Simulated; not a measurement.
# Zirconium, omega (AlB2-type) under r²SCAN: from relaxation to bulk modulus, part 2 of 2

The plan for zirconium in the omega (AlB2-type) structure: relax it, solve it on a dense k-mesh, then scale the cell to 7 volumes from 88 to 112 % of the relaxed one and try a fit of the equation of state. Spin polarisation is left out. The k-meshes are 7×7×10 for the relaxation; 10×10×13 for the dense run; 8×8×11 for the volumes.

DFT, r2SCAN, plane waves (500 eV) with PAW, scalar-relativistic.

## Step 5: The cell scaled to 92 % of its volume

The input, input.yaml:

```yaml
crystal:
  lattice:
    - [4.9043924318, 0.0, 0.0]
    - [-2.4521962159, 4.247328436, 0.0]
    - [0.0, 0.0, 3.066757572]
  atoms:
    - { symbol: Zr, position: [0.0, 1.0, 0.0] }
    - { symbol: Zr, position: [0.3333333333, 0.6666666667, 0.5] }
    - { symbol: Zr, position: [0.6666666667, 0.3333333333, 0.5] }
hamiltonian:
  xc: r2scan
  pseudopotentials:
    kind: paw
    paw:
      Zr: "pseudopotentials/Zr.paw"
basis:
  ecutwfc: 500
  fft_grid_basis: typed
kpoints:
  mp_grid: { grid: [8, 8, 11], shift: [0, 0, 0] }
magnetization:
  spin_polarized: false
scf:
  occupations: { method: fermi_dirac, width: 0.1 }
  lower_state_search: "off"
output:
  stress: true
```

Started as:

```sh
$ dft run input.yaml --threads 1 --pin off --max-ram 3584MiB --backend cpu --events-out ev --progress --plain --runs-dir out
```

The program printed, cut to the lines that bear on the results:

```text
[...]
Pseudopotentials: kind: paw
Pseudopotential: Zr, paw, valence charge 12, recommended cutoff 500 eV (meta_gga), <dir>
Functional definition: r2SCAN
[...]
Crystal: 3 atoms, lattice volume = 63.882 Å³
Basis set: ecut = 500 eV, 1637 PW (Γ), exchange–correlation on 144×144×96 points (64 copies of the dense FFT grid, shifted against one another)
Bands: 22, of which v1, the nominal top of the filled ones, is band 18 counted from 1 (17 counted from 0)
Symmetry: 24 space group operations
Space group: P6/mmm (ITA 191), of the structure as read, at distance tolerance 4.0e-5 Å
k-points: 60 of 704
[...]
SCF iter   1: F=-12584.900128 eV  HF=-12584.880653 eV  |F-HF|=1.95e-2  |Δ(HF+E_count)|=         —  Δρ=1.06e-2  dr2=1.36e-1  dr2_τ=2.62e-2  ethr=1.77e-3  ⟨swp⟩=4.2  Hψ=4986  notcnv=0
[...]
SCF iter   7: F=-12584.995634 eV  HF=-12584.995634 eV  |F-HF|=5.20e-9  |Δ(HF+E_count)|=   9.12e-7  Δρ=1.20e-5  dr2=8.81e-8  dr2_τ=8.06e-9  ethr=2.78e-10  ⟨swp⟩=3.1  Hψ=5581  notcnv=0
[...]
SCF converged after 7 iterations
Free energy (F): -12584.995634 eV
[...]
E sigma→0 (E₀):  -12584.954472 eV
Entropy (-TS):   -0.082323 eV (-27.441 meV/atom)
Fermi energy:    15.409672 eV
[...]
--- Stress (GPa, compression-positive) ---
        9.260840      -0.000000      -0.000000
       -0.000000       9.260840      -0.000000
       -0.000000      -0.000000       9.593666
  P = ⅓ Tr σ = 9.3718 GPa (93.718 kbar)
```

Wall time 17 s (1 thread of Intel Xeon Platinum 8259CL at 2.50GHz (Skylake/Cascade Lake), shared host); peak memory 0.7 GiB.

## Step 6: The cell scaled to 96 % of its volume

Edit input.yaml of step 5 so:

```diff
@@ -2,5 +2,5 @@
   lattice:
-    - [4.9043924318, 0.0, 0.0]
-    - [-2.4521962159, 4.247328436, 0.0]
-    - [0.0, 0.0, 3.066757572]
+    - [4.9744646479, 0.0, 0.0]
+    - [-2.487232324, 4.3080127553, 0.0]
+    - [0.0, 0.0, 3.1105743143]
   atoms:
```

Started as:

```sh
$ dft run input.yaml --threads 1 --pin off --max-ram 3584MiB --backend cpu --events-out ev --progress --plain --runs-dir out
```

The program printed, cut to the lines that bear on the results:

```text
[...]
[... 3 set-up lines as earlier in the session ...]
[...]
Crystal: 3 atoms, lattice volume = 66.660 Å³
Basis set: ecut = 500 eV, 1721 PW (Γ), exchange–correlation on 160×160×96 points (64 copies of the dense FFT grid, shifted against one another)
Bands: 22, of which v1, the nominal top of the filled ones, is band 18 counted from 1 (17 counted from 0)
[... 2 set-up lines as earlier in the session ...]
k-points: 60 of 704
[...]
SCF iter   1: F=-12585.011593 eV  HF=-12585.019726 eV  |F-HF|=8.13e-3  |Δ(HF+E_count)|=         —  Δρ=1.05e-2  dr2=1.46e-1  dr2_τ=2.21e-2  ethr=1.77e-3  ⟨swp⟩=4.1  Hψ=4992  notcnv=0
[...]
SCF iter   7: F=-12585.112727 eV  HF=-12585.112727 eV  |F-HF|=6.58e-9  |Δ(HF+E_count)|=   1.10e-6  Δρ=1.09e-5  dr2=8.07e-8  dr2_τ=7.62e-9  ethr=2.78e-10  ⟨swp⟩=3.1  Hψ=5456  notcnv=0
[...]
SCF converged after 7 iterations
Free energy (F): -12585.112727 eV
[...]
E sigma→0 (E₀):  -12585.070438 eV
Entropy (-TS):   -0.084579 eV (-28.193 meV/atom)
Fermi energy:    14.685514 eV
[...]
--- Stress (GPa, compression-positive) ---
        4.228996      -0.000000      -0.000000
       -0.000000       4.228996      -0.000000
       -0.000000      -0.000000       4.409582
  P = ⅓ Tr σ = 4.2892 GPa (42.892 kbar)
```

Run time: 17 s. Hardware: 1 thread of Intel Xeon Platinum 8259CL at 2.50GHz (Skylake/Cascade Lake), shared host; peak memory 0.74 GiB.

## Step 7: The cell scaled to 100 % of its volume

Edit input.yaml of step 6 so:

```diff
@@ -2,5 +2,5 @@
   lattice:
-    - [4.9744646479, 0.0, 0.0]
-    - [-2.487232324, 4.3080127553, 0.0]
-    - [0.0, 0.0, 3.1105743143]
+    - [5.0426164681, 0.0, 0.0]
+    - [-2.521308234, 4.3670339629, 0.0]
+    - [0.0, 0.0, 3.153190217]
   atoms:
```

Started as:

```sh
$ dft run input.yaml --threads 1 --pin off --max-ram 3584MiB --backend cpu --events-out ev --progress --plain --runs-dir out
```

The program printed, cut to the lines that bear on the results:

```text
[...]
[... 3 set-up lines as earlier in the session ...]
[...]
Crystal: 3 atoms, lattice volume = 69.437 Å³
Basis set: ecut = 500 eV, 1757 PW (Γ), exchange–correlation on 160×160×96 points (64 copies of the dense FFT grid, shifted against one another)
Bands: 22, of which v1, the nominal top of the filled ones, is band 18 counted from 1 (17 counted from 0)
[... 2 set-up lines as earlier in the session ...]
k-points: 60 of 704
[...]
SCF iter   1: F=-12585.047611 eV  HF=-12585.073733 eV  |F-HF|=2.61e-2  |Δ(HF+E_count)|=         —  Δρ=1.03e-2  dr2=1.48e-1  dr2_τ=1.91e-2  ethr=1.77e-3  ⟨swp⟩=4.0  Hψ=4992  notcnv=0
[...]
SCF iter   8: F=-12585.149084 eV  HF=-12585.149084 eV  |F-HF|=1.81e-9  |Δ(HF+E_count)|=   4.13e-8  Δρ=3.55e-6  dr2=7.61e-9  dr2_τ=2.90e-10  ethr=2.78e-10  ⟨swp⟩=4.0  Hψ=4807  notcnv=0
[...]
SCF converged after 8 iterations
Free energy (F): -12585.149084 eV
[...]
E sigma→0 (E₀):  -12585.105683 eV
Entropy (-TS):   -0.086801 eV (-28.934 meV/atom)
Fermi energy:    14.013454 eV
[...]
--- Stress (GPa, compression-positive) ---
        0.022396      -0.000000       0.000000
       -0.000000       0.022396       0.000000
        0.000000       0.000000       0.045576
  P = ⅓ Tr σ = 0.0301 GPa (0.301 kbar)
```

It took 18 s on 1 thread of Intel Xeon Platinum 8259CL at 2.50GHz (Skylake/Cascade Lake), shared host; peak memory 0.73 GiB.

## Step 8: The cell scaled to 104 % of its volume

Edit input.yaml of step 7 so:

```diff
@@ -2,5 +2,5 @@
   lattice:
-    - [5.0426164681, 0.0, 0.0]
-    - [-2.521308234, 4.3670339629, 0.0]
-    - [0.0, 0.0, 3.153190217]
+    - [5.1089742945, 0.0, 0.0]
+    - [-2.5544871472, 4.4245015263, 0.0]
+    - [0.0, 0.0, 3.1946843204]
   atoms:
```

Started as:

```sh
$ dft run input.yaml --threads 1 --pin off --max-ram 3584MiB --backend cpu --events-out ev --progress --plain --runs-dir out
```

The program printed, cut to the lines that bear on the results:

```text
[...]
[... 3 set-up lines as earlier in the session ...]
[...]
Crystal: 3 atoms, lattice volume = 72.215 Å³
Basis set: ecut = 500 eV, 1823 PW (Γ), exchange–correlation on 160×160×96 points (64 copies of the dense FFT grid, shifted against one another)
Bands: 22, of which v1, the nominal top of the filled ones, is band 18 counted from 1 (17 counted from 0)
[... 1 set-up line as earlier in the session ...]
Space group: P6/mmm (ITA 191), of the structure as read, at distance tolerance 4.2e-5 Å
k-points: 60 of 704
[...]
SCF iter   1: F=-12585.020647 eV  HF=-12585.056526 eV  |F-HF|=3.59e-2  |Δ(HF+E_count)|=         —  Δρ=1.00e-2  dr2=1.44e-1  dr2_τ=1.68e-2  ethr=1.77e-3  ⟨swp⟩=4.0  Hψ=4979  notcnv=0
[...]
SCF iter   7: F=-12585.117733 eV  HF=-12585.117733 eV  |F-HF|=1.86e-8  |Δ(HF+E_count)|=   1.18e-7  Δρ=5.89e-6  dr2=4.84e-8  dr2_τ=1.39e-9  ethr=2.78e-10  ⟨swp⟩=4.0  Hψ=4806  notcnv=0
[...]
SCF converged after 7 iterations
Free energy (F): -12585.117733 eV
[...]
E sigma→0 (E₀):  -12585.073135 eV
Entropy (-TS):   -0.089196 eV (-29.732 meV/atom)
Fermi energy:    13.388335 eV
[...]
--- Stress (GPa, compression-positive) ---
       -3.500896      -0.000000      -0.000000
        0.000000      -3.500896      -0.000000
       -0.000000      -0.000000      -3.624274
  P = ⅓ Tr σ = -3.5420 GPa (-35.420 kbar)
```

It took 19 s on 1 thread of Intel Xeon Platinum 8259CL at 2.50GHz (Skylake/Cascade Lake), shared host; peak memory 0.74 GiB.

## Step 9: The cell scaled to 108 % of its volume

Edit input.yaml of step 8 so:

```diff
@@ -2,5 +2,5 @@
   lattice:
-    - [5.1089742945, 0.0, 0.0]
-    - [-2.5544871472, 4.4245015263, 0.0]
-    - [0.0, 0.0, 3.1946843204]
+    - [5.1736517212, 0.0, 0.0]
+    - [-2.5868258606, 4.4805138209, 0.0]
+    - [0.0, 0.0, 3.2351276558]
   atoms:
```

Started as:

```sh
$ dft run input.yaml --threads 1 --pin off --max-ram 3584MiB --backend cpu --events-out ev --progress --plain --runs-dir out
```

The program printed, cut to the lines that bear on the results:

```text
[...]
[... 3 set-up lines as earlier in the session ...]
[...]
Crystal: 3 atoms, lattice volume = 74.992 Å³
Basis set: ecut = 500 eV, 1895 PW (Γ), exchange–correlation on 160×160×96 points (64 copies of the dense FFT grid, shifted against one another)
Bands: 22, of which v1, the nominal top of the filled ones, is band 18 counted from 1 (17 counted from 0)
[... 2 set-up lines as earlier in the session ...]
k-points: 60 of 704
[...]
SCF iter   1: F=-12584.939553 eV  HF=-12584.979679 eV  |F-HF|=4.01e-2  |Δ(HF+E_count)|=         —  Δρ=9.71e-3  dr2=1.36e-1  dr2_τ=1.50e-2  ethr=1.77e-3  ⟨swp⟩=4.0  Hψ=4993  notcnv=0
[...]
SCF iter   7: F=-12585.029602 eV  HF=-12585.029602 eV  |F-HF|=1.08e-8  |Δ(HF+E_count)|=   1.45e-7  Δρ=6.14e-6  dr2=4.62e-8  dr2_τ=1.25e-9  ethr=2.78e-10  ⟨swp⟩=4.0  Hψ=4806  notcnv=0
[...]
SCF converged after 7 iterations
Free energy (F): -12585.029602 eV
[...]
E sigma→0 (E₀):  -12584.983648 eV
Entropy (-TS):   -0.091908 eV (-30.636 meV/atom)
Fermi energy:    12.805546 eV
[...]
--- Stress (GPa, compression-positive) ---
       -6.454234      -0.000000      -0.000000
       -0.000000      -6.454234      -0.000000
       -0.000000      -0.000000      -6.703829
  P = ⅓ Tr σ = -6.5374 GPa (-65.374 kbar)
```

Run time: 20 s. Hardware: 1 thread of Intel Xeon Platinum 8259CL at 2.50GHz (Skylake/Cascade Lake), shared host; peak memory 0.74 GiB.

## Step 10: The cell scaled to 112 % of its volume

Edit input.yaml of step 9 so:

```diff
@@ -2,5 +2,5 @@
   lattice:
-    - [5.1736517212, 0.0, 0.0]
-    - [-2.5868258606, 4.4805138209, 0.0]
-    - [0.0, 0.0, 3.2351276558]
+    - [5.2367512537, 0.0, 0.0]
+    - [-2.6183756268, 4.535159619, 0.0]
+    - [0.0, 0.0, 3.2745843207]
   atoms:
```

Started as:

```sh
$ dft run input.yaml --threads 1 --pin off --max-ram 3584MiB --backend cpu --events-out ev --progress --plain --runs-dir out
```

The program printed, cut to the lines that bear on the results:

```text
[...]
[... 3 set-up lines as earlier in the session ...]
[...]
Crystal: 3 atoms, lattice volume = 77.770 Å³
Basis set: ecut = 500 eV, 1955 PW (Γ), exchange–correlation on 160×160×96 points (64 copies of the dense FFT grid, shifted against one another)
Bands: 22, of which v1, the nominal top of the filled ones, is band 18 counted from 1 (17 counted from 0)
[... 1 set-up line as earlier in the session ...]
Space group: P6/mmm (ITA 191), of the structure as read, at distance tolerance 4.3e-5 Å
k-points: 60 of 704
[...]
SCF iter   1: F=-12584.812721 eV  HF=-12584.853103 eV  |F-HF|=4.04e-2  |Δ(HF+E_count)|=         —  Δρ=9.36e-3  dr2=1.27e-1  dr2_τ=1.37e-2  ethr=1.77e-3  ⟨swp⟩=4.0  Hψ=4978  notcnv=0
[...]
SCF iter   7: F=-12584.893879 eV  HF=-12584.893879 eV  |F-HF|=7.37e-10  |Δ(HF+E_count)|=   2.03e-7  Δρ=6.69e-6  dr2=4.84e-8  dr2_τ=1.21e-9  ethr=2.78e-10  ⟨swp⟩=4.0  Hψ=4859  notcnv=0
[...]
SCF converged after 7 iterations
Free energy (F): -12584.893879 eV
[...]
E sigma→0 (E₀):  -12584.846373 eV
Entropy (-TS):   -0.095011 eV (-31.670 meV/atom)
Fermi energy:    12.261031 eV
[...]
--- Stress (GPa, compression-positive) ---
       -8.929490       0.000000      -0.000000
        0.000000      -8.929490      -0.000000
       -0.000000      -0.000000      -9.279309
  P = ⅓ Tr σ = -9.0461 GPa (-90.461 kbar)
```

Wall time 19 s (1 thread of Intel Xeon Platinum 8259CL at 2.50GHz (Skylake/Cascade Lake), shared host); peak memory 0.74 GiB.

## Step 11: The equation of state

The cell was scaled evenly, with its shape and the fractional positions fixed.

```tsv
V (Å³/atom)	E − E₀ (meV/atom)	P from the stress (GPa)	P from the fit (GPa)
20.368	121.2	15.45	15.38
21.294	50.4	9.37	9.31
22.220	11.7	4.29	4.22
23.146	0.0	0.03	-0.04
24.072	10.8	-3.54	-3.61
24.997	40.7	-6.54	-6.62
25.923	86.4	-9.05	-9.15
```

Fit (Birch-Murnaghan, third order): V₀ = 23.137 Å³/atom, B₀ = 98 GPa, B₀′ = 3.4, largest residual 0.01 meV/atom.

Fit and stress differ a little: one follows E(σ → 0), the other the smeared free energy.

## Step 12: Results

What follows sums up all 2 parts.

| quantity | value |
| --- | --- |
| space group (spins left aside) | P6/mmm (No. 191) |
| conventional cell | a = 5.043 Å, c = 3.153 Å (c/a = 0.625) |
| volume | 23.146 Å³/atom |
| shortest distance | 2.911 Å |
| gap on the mesh | none (levels filled in part) |
| relative to hcp | -12 meV/atom |
| V₀, B₀, B₀′ | 23.137 Å³/atom, 98 GPa, 3.4 |

**Reading.** From the guessed start the volume shrank by 0.6 % in 5 steps. Against the reference form of zirconium (hcp, computed apart with the same settings) it stands 12 meV/atom lower, so this level prefers it, against what is seen in nature. Levels at the Fermi energy are filled in part, as in a metal. The fitted modulus is 98 GPa; letting shape and positions relax at each volume could only lower it. The symmetry was held, so the structure may be unstable against distortions that break it.
